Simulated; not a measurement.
# Sc3NbO2: one candidate of a structure search

The task: take a trial cell of Sc3NbO2 to zero force and stress.

Method: DFT PBE, scalar-relativistic, plane waves, PAW.

1 further run of the same task is left out (set aside as unsound or not needed).

## (1) The starting structure

It takes space group P6/mmm (No. 191, hexagonal). The conventional cell has a = 4.259 Å, b = 4.259 Å, c = 5.539 Å, α = 90.00°, β = 90.00°, γ = 120.00°. Sc (site symmetry -6m2) is surrounded by 6 Sc at 2.46 Å and 2 O at 2.77 Å. Around Sc (site symmetry 6/mmm) lie 6 Sc at 2.46 Å and 2 Nb at 2.77 Å. Nb (site symmetry 6/mmm) has 6 O at 2.46 Å and 2 Sc at 2.77 Å as nearest neighbours. O (site symmetry -6m2) is surrounded by 3 Nb at 2.46 Å and 3 O at 2.46 Å and 2 Sc at 2.77 Å.

As a file:

```cif
data_structure
_symmetry_space_group_name_H-M 'P6/mmm'
_symmetry_Int_Tables_number 191
_cell_length_a 4.2591
_cell_length_b 4.2591
_cell_length_c 5.5393
_cell_angle_alpha 90.000
_cell_angle_beta 90.000
_cell_angle_gamma 120.000
_cell_volume 87.02
loop_
_atom_site_label
_atom_site_type_symbol
_atom_site_symmetry_multiplicity
_atom_site_Wyckoff_symbol
_atom_site_fract_x
_atom_site_fract_y
_atom_site_fract_z
_atom_site_occupancy
Sc1 Sc 2 c 0.33333 0.66667 0.00000 1
Sc2 Sc 1 a 0.00000 0.00000 0.00000 1
Nb1 Nb 1 b 0.00000 0.00000 0.50000 1
O1 O 2 d 0.33333 0.66667 0.50000 1
```

A structure generator made this guess: random cell by space group and Wyckoff sites (P6/mmm, No. 191). Lengths come from tabulated atomic sizes and are only a guess.

## (2) A first look at the guess

Contents of input.yaml:

```yaml
crystal:
  lattice:
    - [4.2591321, 0.0, 0.0]
    - [-2.12956605, 3.6885166, 0.0]
    - [0.0, 0.0, 5.53925846]
  atoms:
    - { symbol: Sc, position: [0.33333333, 0.66666667, 0.0] }
    - { symbol: Sc, position: [0.66666667, 0.33333333, 0.0] }
    - { symbol: Sc, position: [0.0, 0.0, 0.0] }
    - { symbol: Nb, position: [0.0, 0.0, 0.5] }
    - { symbol: O, position: [0.33333333, 0.66666667, 0.5] }
    - { symbol: O, position: [0.66666667, 0.33333333, 0.5] }
basis:
  ecutwfc: 420
kpoints:
  mp_grid: { grid: [6, 6, 4] }
hamiltonian:
  xc: pbe
scf:
  occupations: { method: gaussian, width: 0.1 }
  lower_state_search: "off"
output:
  forces: true
  stress: true
  eigenvalues: true
```

The run is started by

```bash
dft run input.yaml --threads 1 --pin off --max-ram 2560MiB --backend cpu --events-out ev --progress --plain --runs-dir out
```

Log, cut to the lines that bear on the results:

```text
Warning: RAYON_NUM_THREADS=1 ignored (pool sized by the plan → 1); use --threads N
[...]
Pseudopotentials: kind: paw
Pseudopotential: Sc, paw, valence charge 11, recommended cutoff 420 eV (normal), Sc.paw
Pseudopotential: Nb, paw, valence charge 13, recommended cutoff 420 eV (normal), Nb.paw
Pseudopotential: O, paw, valence charge 6, recommended cutoff 420 eV (normal), O.paw
Functional definition: PBE
[...]
Crystal: 6 atoms, lattice volume = 87.021 Å³
Basis set: ecut = 420 eV, 1693 PW (Γ), exchange–correlation on 60×60×80 points (8 copies of the dense FFT grid, shifted against one another)
Bands: 35, of which v1, the nominal top of the filled ones, is band 29 counted from 1 (28 counted from 0)
Symmetry: 24 space group operations
[...]
SCF converged after 8 iterations
Free energy (F): -12086.671417 eV
[...]
E sigma→0 (E₀):  -12086.660216 eV
Entropy (-TS):   -0.022402 eV (-3.734 meV/atom)
Fermi energy:    12.817259 eV
[...]
--- Forces (eV/Å), atoms counted from 1 ---
  atom   1  Sc    -0.00000000    -0.00000000    -0.00000000
  atom   2  Sc    -0.00000000     0.00000000     0.00000000
  atom   3  Sc    -0.00000000     0.00000000     0.00000000
  atom   4  Nb    -0.00000000     0.00000000     0.00000000
  atom   5  O     -0.00000000    -0.00000000    -0.00000000
  atom   6  O     -0.00000000     0.00000000     0.00000000
[...]
--- Stress (GPa, compression-positive) ---
       18.619976      -0.000000       0.000000
        0.000000      18.619976       0.000000
        0.000000       0.000000     -18.031099
  P = ⅓ Tr σ = 6.4030 GPa (64.030 kbar)
--- Band table (eV; the first three rows and the last of 21) ---
[...]
```

Run time: 7.1 s. Hardware: 1 thread of Intel Xeon at 2.70GHz, shared host; peak memory 0.4 GiB.

The probe gives pressure 6.4 GPa, largest force 0.00 eV/Å, gap on this mesh none (metal). A cheap, loose relaxation comes first.

(Continued in part 2 of 4.)
